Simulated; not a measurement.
# Niobium, hcp under PBE: from relaxation to bulk modulus, part 2 of 2

The plan for niobium in the hcp structure: relax it, solve it on a dense k-mesh, then scale the cell to 7 volumes from 88 to 112 % of the relaxed one and try a fit of the equation of state. The start is ferromagnetic. The k-meshes are 12×12×7 for the relaxation; 21×21×10 for the dense run; 21×21×10 for the volumes.

DFT, PBE, plane waves (420 eV) with PAW, scalar-relativistic. Earlier steps stand in the parts before.

### Step 6. The cell scaled to 96 % of its volume

This is Nb in the hcp structure; at room conditions it is bcc.

input.yaml

```yaml
crystal:
  lattice:
    - [2.831931235, 0.0, 0.0]
    - [-1.4159656175, 2.4525243913, 0.0]
    - [0.0, 0.0, 5.1644204576]
  atoms:
    - { symbol: Nb, position: [0.3333333333, 0.6666666667, 0.25], spin: 1.0 }
    - { symbol: Nb, position: [0.6666666667, 0.3333333333, 0.75], spin: 1.0 }
hamiltonian:
  xc: pbe
  pseudopotentials:
    kind: paw
    paw:
      Nb: "pseudopotentials/Nb.paw"
basis:
  ecutwfc: 420
  fft_grid_basis: typed
kpoints:
  mp_grid: { grid: [21, 21, 10], shift: [0, 0, 0] }
magnetization:
  spin_polarized: true
scf:
  occupations: { method: fermi_dirac, width: 0.05 }
output:
  stress: true
  write_density: true
  write_potential: true
  elf: true
  volumetric_format: npy
```

Output, shortened:

```text
Warning: RAYON_NUM_THREADS=2 ignored (pool sized by the plan → 2); use --threads N
[...]
Pseudopotentials: kind: paw
Pseudopotential: Nb, paw, valence charge 13, recommended cutoff 420 eV (normal), <dir>
Functional definition: PBE
[...]
Crystal: 2 atoms, lattice volume = 35.869 Å³
Basis set: ecut = 420 eV, 701 PW (Γ)
Bands: 18, of which v1, the nominal top of the filled ones, is band 13 counted from 1 (12 counted from 0)
Symmetry: 24 space group operations
Space group: P63/mmc (ITA 194), of the structure as read, at distance tolerance 3.3e-5 Å
Magnetic group: BNS 194.263 (UNI 1493), of the structure as read, at distance tolerance 3.3e-5 Å
k-points: 288 of 4410
[...]
Starting moments: Σ|m| = 2 μB on 2 of 2 sites
[...]
SCF iter   1: F=—  HF=-9104.889287 eV  |F-HF|=—  |Δ(HF+E_count)|=         —  Δρ=5.71e-2 (↑5.71e-2 ↓3.03e-2)  dr2=2.17e0  dr2_m=2.28e-1  M=0.530 μB ∫|m|=0.530 μB  β_m=0.30  ethr=3.10e-3  ⟨swp⟩=5.2  Hψ=43490  notcnv=0
[...]
WARN: the starting moments were not kept: the SCF closed with an absolute magnetisation of 2.7e-6 μB, where they sum to 2 μB in size (2 sites). That is at most 0.1 of that sum. Measured as dr2_m measures the in/out step, that magnetisation stands 9.7e-13 eV from none, at or under the [...]
SCF converged after 9 iterations
Magnetization: 0.0000 μB (13.0000 up, 13.0000 down)
Absolute magnetization: 0.0000 μB (∫|ρ↑−ρ↓|, with the PAW one-centre terms)
Spin contamination: 0.0000 ħ² per cell (⟨S²⟩ above its minimum at these occupations)
Per-site moments (μB) at R_I (Å): [(5.533526504309685e-7, 1.168171634442111), (5.533526505052699e-7, 1.168171634442111)]
Free energy (F): -9103.957841 eV
[...]
E sigma→0 (E₀):  -9103.946221 eV
Entropy (-TS):   -0.023240 eV (-11.620 meV/atom)
Fermi energy:    18.242775 eV
[...]
--- Stress (GPa, compression-positive) ---
        7.138809       0.000000       0.000000
       -0.000000       7.138809       0.000000
        0.000000       0.000000       6.810435
  P = ⅓ Tr σ = 7.0294 GPa (70.294 kbar)
--- Band table (eV; the first three rows and the last of 576) ---
  k-point 0 ↑: bands = ["-36.4420", "-36.2937", "-13.0040", "-11.9458", "-11.7122", "-11.7122", "-11.6179", "-11.6179", "11.9747", "14.2464", "17.2000", "18.5382", "18.5382", "18.8084", "19.0076", "19.0076", "20.8913", "20.8913"]
[...]
```

It took 13 s on 2 threads of an x86-64 CPU, shared host; peak memory 0.56 GiB.

Density in a lattice plane of the grid's cell (edges 2.83 and 5.16 Å, at 0.333 of the third edge), which holds Nb. It is the smooth density of the valence electrons, not physical close to the nuclei.

Ten even steps from ' ' (0.20 e/Å³) to '@' (5.14 e/Å³):
```
                            
              ..::----::..  
            ::==**%%##**--..
          ..==##@@@@@@@@**--
..        ::++%%@@@@@@@@##--
          ..==##@@@@@@@@**--
            ::==**%%##**--..
              ..::----::..  
                            
                            
                            
                            
                            
  ........                  
..::::::....                
  ........                  
                            
                            
                            
                            
```
Columns run along the first of these edges and rows up along the second, over one cell in 14 and 20 even steps from the bottom left corner. Atoms in the plane (fractional): Nb at (0.67, 0.75).

### Step 7. The cell scaled to 100 % of its volume

input.yaml, as its differences from that of step 6:

```diff
@@ -2,5 +2,5 @@
   lattice:
-    - [2.831931235, 0.0, 0.0]
-    - [-1.4159656175, 2.4525243913, 0.0]
-    - [0.0, 0.0, 5.1644204576]
+    - [2.8707296348, 0.0, 0.0]
+    - [-1.4353648174, 2.4861247911, 0.0]
+    - [0.0, 0.0, 5.2351747355]
   atoms:
```

Output, shortened:

```text
Warning: RAYON_NUM_THREADS=2 ignored (pool sized by the plan → 2); use --threads N
[...]
[... 3 set-up lines as earlier in the session ...]
[...]
Crystal: 2 atoms, lattice volume = 37.363 Å³
Basis set: ecut = 420 eV, 725 PW (Γ)
Bands: 18, of which v1, the nominal top of the filled ones, is band 13 counted from 1 (12 counted from 0)
[... 2 set-up lines as earlier in the session ...]
Magnetic group: BNS 194.263 (UNI 1493), of the structure as read, at distance tolerance 3.3e-5 Å
k-points: 288 of 4410
[...]
Starting moments: Σ|m| = 2 μB on 2 of 2 sites
[...]
SCF iter   1: F=—  HF=-9104.835351 eV  |F-HF|=—  |Δ(HF+E_count)|=         —  Δρ=5.66e-2 (↑5.66e-2 ↓2.96e-2)  dr2=2.33e0  dr2_m=2.21e-1  M=0.550 μB ∫|m|=0.550 μB  β_m=0.30  ethr=3.10e-3  ⟨swp⟩=5.3  Hψ=43480  notcnv=0
[...]
WARN: the starting moments were not kept: the SCF closed with an absolute magnetisation of 3.8e-6 μB, where they sum to 2 μB in size (2 sites). That is at most 0.1 of that sum. Measured as dr2_m measures the in/out step, that magnetisation stands 2.0e-12 eV from none, at or under the [...]
SCF converged after 9 iterations
Magnetization: 0.0000 μB (13.0000 up, 13.0000 down)
Absolute magnetization: 0.0000 μB (∫|ρ↑−ρ↓|, with the PAW one-centre terms)
Spin contamination: 0.0000 ħ² per cell (⟨S²⟩ above its minimum at these occupations)
Per-site moments (μB) at R_I (Å): [(1.0583975366141807e-6, 1.1841759743469922), (1.0583975367314634e-6, 1.1841759743469922)]
Free energy (F): -9103.989177 eV
[...]
E sigma→0 (E₀):  -9103.977209 eV
Entropy (-TS):   -0.023936 eV (-11.968 meV/atom)
Fermi energy:    17.398427 eV
[...]
--- Stress (GPa, compression-positive) ---
       -0.167379       0.000000       0.000000
       -0.000000      -0.167379       0.000000
        0.000000       0.000000       0.073100
  P = ⅓ Tr σ = -0.0872 GPa (-0.872 kbar)
--- Band table (eV; the first three rows and the last of 576) ---
  k-point 0 ↑: bands = ["-37.3252", "-37.2006", "-13.8181", "-12.8949", "-12.6788", "-12.6788", "-12.5957", "-12.5957", "11.2177", "13.5204", "16.4371", "17.7137", "17.7137", "17.8437", "18.1551", "18.1551", "19.9432", "19.9432"]
[...]
```

Run time: 14 s. Hardware: 2 threads of an x86-64 CPU, shared host; peak memory 0.58 GiB.

### Step 8. The cell scaled to 104 % of its volume

input.yaml, as its differences from that of step 7:

```diff
@@ -2,5 +2,5 @@
   lattice:
-    - [2.8707296348, 0.0, 0.0]
-    - [-1.4353648174, 2.4861247911, 0.0]
-    - [0.0, 0.0, 5.2351747355]
+    - [2.9085067253, 0.0, 0.0]
+    - [-1.4542533627, 2.5188407112, 0.0]
+    - [0.0, 0.0, 5.3040665139]
   atoms:
@@ -25,5 +25 @@
   stress: true
-  write_density: true
-  write_potential: true
-  elf: true
-  volumetric_format: npy
```

Output, shortened:

```text
Warning: RAYON_NUM_THREADS=2 ignored (pool sized by the plan → 2); use --threads N
[...]
[... 3 set-up lines as earlier in the session ...]
[...]
Crystal: 2 atoms, lattice volume = 38.858 Å³
Basis set: ecut = 420 eV, 749 PW (Γ)
Bands: 18, of which v1, the nominal top of the filled ones, is band 13 counted from 1 (12 counted from 0)
[... 1 set-up line as earlier in the session ...]
Space group: P63/mmc (ITA 194), of the structure as read, at distance tolerance 3.4e-5 Å
Magnetic group: BNS 194.263 (UNI 1493), of the structure as read, at distance tolerance 3.4e-5 Å
k-points: 288 of 4410
[...]
Starting moments: Σ|m| = 2 μB on 2 of 2 sites
[...]
SCF iter   1: F=—  HF=-9104.709131 eV  |F-HF|=—  |Δ(HF+E_count)|=         —  Δρ=5.60e-2 (↑5.60e-2 ↓2.90e-2)  dr2=2.50e0  dr2_m=2.13e-1  M=0.572 μB ∫|m|=0.572 μB  β_m=0.30  ethr=3.10e-3  ⟨swp⟩=5.3  Hψ=43419  notcnv=0
[...]
SCF iter   9: F=-9103.960021 eV  HF=-9103.960021 eV  |F-HF|=9.09e-12  |Δ(HF+E_count)|=  1.93e-10  Δρ=1.72e-7 (↑1.33e-7 ↓1.72e-7)  dr2=9.42e-12  dr2_m=5.52e-12  M=0.000 μB ∫|m|=0.000 μB  ethr=1.34e-12  ⟨swp⟩=1.0  Hψ=29252  notcnv=0
[...]
WARN: the starting moments were not kept: the SCF closed with an absolute magnetisation of 5.6e-6 μB, where they sum to 2 μB in size (2 sites). That is at most 0.1 of that sum. Measured as dr2_m measures the in/out step, that magnetisation stands 4.3e-12 eV from none, at or under the [...]
SCF converged after 9 iterations
Magnetization: 0.0000 μB (13.0000 up, 13.0000 down)
Absolute magnetization: 0.0000 μB (∫|ρ↑−ρ↓|, with the PAW one-centre terms)
Spin contamination: 0.0000 ħ² per cell (⟨S²⟩ above its minimum at these occupations)
Per-site moments (μB) at R_I (Å): [(1.9566273679223633e-6, 1.1997590241891825), (1.9566273678898097e-6, 1.1997590241891825)]
Free energy (F): -9103.960021 eV
[...]
E sigma→0 (E₀):  -9103.947699 eV
Entropy (-TS):   -0.024643 eV (-12.322 meV/atom)
Fermi energy:    16.616374 eV
[...]
--- Stress (GPa, compression-positive) ---
       -6.233397       0.000000       0.000000
        0.000000      -6.233397       0.000000
        0.000000       0.000000      -5.467165
  P = ⅓ Tr σ = -5.9780 GPa (-59.780 kbar)
```

Wall time 12 s (2 threads of an x86-64 CPU, shared host); peak memory 0.57 GiB.

### Step 9. The cell scaled to 108 % of its volume

input.yaml, as its differences from that of step 8:

```diff
@@ -2,5 +2,5 @@
   lattice:
-    - [2.9085067253, 0.0, 0.0]
-    - [-1.4542533627, 2.5188407112, 0.0]
-    - [0.0, 0.0, 5.3040665139]
+    - [2.9453271749, 0.0, 0.0]
+    - [-1.4726635875, 2.5507281559, 0.0]
+    - [0.0, 0.0, 5.3712137246]
   atoms:
@@ -25 +25,5 @@
   stress: true
+  write_density: true
+  write_potential: true
+  elf: true
+  volumetric_format: npy
```

Output, shortened:

```text
Warning: RAYON_NUM_THREADS=2 ignored (pool sized by the plan → 2); use --threads N
[...]
[... 3 set-up lines as earlier in the session ...]
[...]
Crystal: 2 atoms, lattice volume = 40.352 Å³
Basis set: ecut = 420 eV, 785 PW (Γ)
Bands: 18, of which v1, the nominal top of the filled ones, is band 13 counted from 1 (12 counted from 0)
[... 2 set-up lines as earlier in the session ...]
Magnetic group: BNS 194.263 (UNI 1493), of the structure as read, at distance tolerance 3.4e-5 Å
k-points: 288 of 4410
[...]
Starting moments: Σ|m| = 2 μB on 2 of 2 sites
[...]
SCF iter   1: F=—  HF=-9104.526680 eV  |F-HF|=—  |Δ(HF+E_count)|=         —  Δρ=5.54e-2 (↑5.54e-2 ↓2.84e-2)  dr2=2.66e0  dr2_m=2.06e-1  M=0.597 μB ∫|m|=0.597 μB  β_m=0.30  ethr=3.10e-3  ⟨swp⟩=5.4  Hψ=43276  notcnv=0
[...]
WARN: the starting moments were not kept: the SCF closed with an absolute magnetisation of 6.3e-6 μB, where they sum to 2 μB in size (2 sites). That is at most 0.1 of that sum. Measured as dr2_m measures the in/out step, that magnetisation stands 5.3e-12 eV from none, at or under the [...]
SCF converged after 9 iterations
Magnetization: 0.0000 μB (13.0000 up, 13.0000 down)
Absolute magnetization: 0.0000 μB (∫|ρ↑−ρ↓|, with the PAW one-centre terms)
Spin contamination: 0.0000 ħ² per cell (⟨S²⟩ above its minimum at these occupations)
Per-site moments (μB) at R_I (Å): [(2.1949729570593167e-6, 1.2149474596414742), (2.194972956927499e-6, 1.2149474596414742)]
Free energy (F): -9103.880821 eV
[...]
E sigma→0 (E₀):  -9103.868094 eV
Entropy (-TS):   -0.025454 eV (-12.727 meV/atom)
Fermi energy:    15.890178 eV
[...]
--- Stress (GPa, compression-positive) ---
      -11.270018       0.000000       0.000000
        0.000000     -11.270018       0.000000
        0.000000       0.000000     -10.004077
  P = ⅓ Tr σ = -10.8480 GPa (-108.480 kbar)
--- Band table (eV; the first three rows and the last of 576) ---
  k-point 0 ↑: bands = ["-38.9310", "-38.8420", "-15.3107", "-14.6015", "-14.4131", "-14.4131", "-14.3480", "-14.3480", "9.8949", "12.2287", "15.0616", "16.1545", "16.2281", "16.2281", "16.6204", "16.6204", "18.2372", "18.2372"]
[...]
```

It took 15 s on 2 threads of an x86-64 CPU, shared host; peak memory 0.58 GiB.

### Step 10. The cell scaled to 112 % of its volume

input.yaml, as its differences from that of step 9:

```diff
@@ -2,5 +2,5 @@
   lattice:
-    - [2.9453271749, 0.0, 0.0]
-    - [-1.4726635875, 2.5507281559, 0.0]
-    - [0.0, 0.0, 5.3712137246]
+    - [2.9812493393, 0.0, 0.0]
+    - [-1.4906246697, 2.5818376629, 0.0]
+    - [0.0, 0.0, 5.4367227873]
   atoms:
@@ -25,5 +25 @@
   stress: true
-  write_density: true
-  write_potential: true
-  elf: true
-  volumetric_format: npy
```

Output, shortened:

```text
Warning: RAYON_NUM_THREADS=2 ignored (pool sized by the plan → 2); use --threads N
[...]
[... 3 set-up lines as earlier in the session ...]
[...]
Crystal: 2 atoms, lattice volume = 41.847 Å³
Basis set: ecut = 420 eV, 799 PW (Γ)
Bands: 18, of which v1, the nominal top of the filled ones, is band 13 counted from 1 (12 counted from 0)
[... 1 set-up line as earlier in the session ...]
Space group: P63/mmc (ITA 194), of the structure as read, at distance tolerance 3.5e-5 Å
Magnetic group: BNS 194.263 (UNI 1493), of the structure as read, at distance tolerance 3.5e-5 Å
k-points: 288 of 4410
[...]
Starting moments: Σ|m| = 2 μB on 2 of 2 sites
[...]
SCF iter   1: F=—  HF=-9104.300471 eV  |F-HF|=—  |Δ(HF+E_count)|=         —  Δρ=5.48e-2 (↑5.48e-2 ↓2.79e-2)  dr2=2.81e0  dr2_m=1.98e-1  M=0.623 μB ∫|m|=0.623 μB  β_m=0.30  ethr=3.10e-3  ⟨swp⟩=5.5  Hψ=43293  notcnv=0
[...]
SCF iter   9: F=-9103.760292 eV  HF=-9103.760292 eV  |F-HF|=7.28e-12  |Δ(HF+E_count)|=  4.29e-10  Δρ=1.98e-7 (↑1.64e-7 ↓1.98e-7)  dr2=2.07e-11  dr2_m=7.74e-12  M=0.000 μB ∫|m|=0.000 μB  ethr=2.10e-12  ⟨swp⟩=1.0  Hψ=29764  notcnv=0
[...]
WARN: the starting moments were not kept: the SCF closed with an absolute magnetisation of 7.3e-6 μB, where they sum to 2 μB in size (2 sites). That is at most 0.1 of that sum. Measured as dr2_m measures the in/out step, that magnetisation stands 7.0e-12 eV from none, at or under the [...]
SCF converged after 9 iterations
Magnetization: 0.0000 μB (13.0000 up, 13.0000 down)
Absolute magnetization: 0.0000 μB (∫|ρ↑−ρ↓|, with the PAW one-centre terms)
Spin contamination: 0.0000 ħ² per cell (⟨S²⟩ above its minimum at these occupations)
Per-site moments (μB) at R_I (Å): [(2.539804323306392e-6, 1.2297653524733072), (2.5398043233908027e-6, 1.2297653524733072)]
Free energy (F): -9103.760292 eV
[...]
E sigma→0 (E₀):  -9103.747086 eV
Entropy (-TS):   -0.026412 eV (-13.206 meV/atom)
Fermi energy:    15.214133 eV
[...]
--- Stress (GPa, compression-positive) ---
      -15.438767       0.000000      -0.000000
        0.000000     -15.438767       0.000000
       -0.000000       0.000000     -13.714553
  P = ⅓ Tr σ = -14.8640 GPa (-148.640 kbar)
```

It took 12 s on 2 threads of an x86-64 CPU, shared host; peak memory 0.6 GiB.

### Step 11. Fitting the volumes

The cell was scaled evenly, with its shape and the fractional positions fixed.

| V (Å³/atom) | E − E₀ (meV/atom) | P from the stress (GPa) | P from the fit (GPa) |
| --- | --- | --- | --- |
| 16.440 | 163.5 | 26.02 | 25.98 |
| 17.187 | 67.5 | 15.62 | 15.57 |
| 17.934 | 15.5 | 7.03 | 6.98 |
| 18.682 | 0.0 | -0.09 | -0.12 |
| 19.429 | 14.7 | -5.98 | -6.01 |
| 20.176 | 54.5 | -10.85 | -10.89 |
| 20.924 | 115.0 | -14.86 | -14.95 |

A third-order Birch-Murnaghan fit gives V₀ = 18.668 Å³/atom, B₀ = 162 GPa and B₀′ = 3.7; it misses no point by more than 0.03 meV/atom.

### Step 12. Summary of results

The summary covers parts 1 to 2.

```
                      quantity                                   value
space group (spins left aside)                      P6_3/mmc (No. 194)
             conventional cell  a = 2.871 Å, c = 5.235 Å (c/a = 1.824)
                        volume                          18.682 Å³/atom
             shortest distance                                 2.871 Å
               gap on the mesh            none (levels filled in part)
                magnetic state                            non-magnetic
               relative to bcc                           +296 meV/atom
                   V₀, B₀, B₀′            18.668 Å³/atom, 162 GPa, 3.7
```

The relaxation enlarged the cell by 3.9 % in volume. Against the reference form of niobium (bcc, computed apart with the same settings) it stands 296 meV/atom higher, so it is far from stable. The moments die out: the run ends non-magnetic. No gap shows: it is a metal or semimetal at this level. The fitted modulus is 162 GPa; letting shape and positions relax at each volume could only lower it. The symmetry was held, so the structure may be unstable against distortions that break it.

Hardware used for the timed run behind this: 2 threads of Intel Xeon 6975P-C (Granite Rapids). The machine was shared, and the program was a development build.
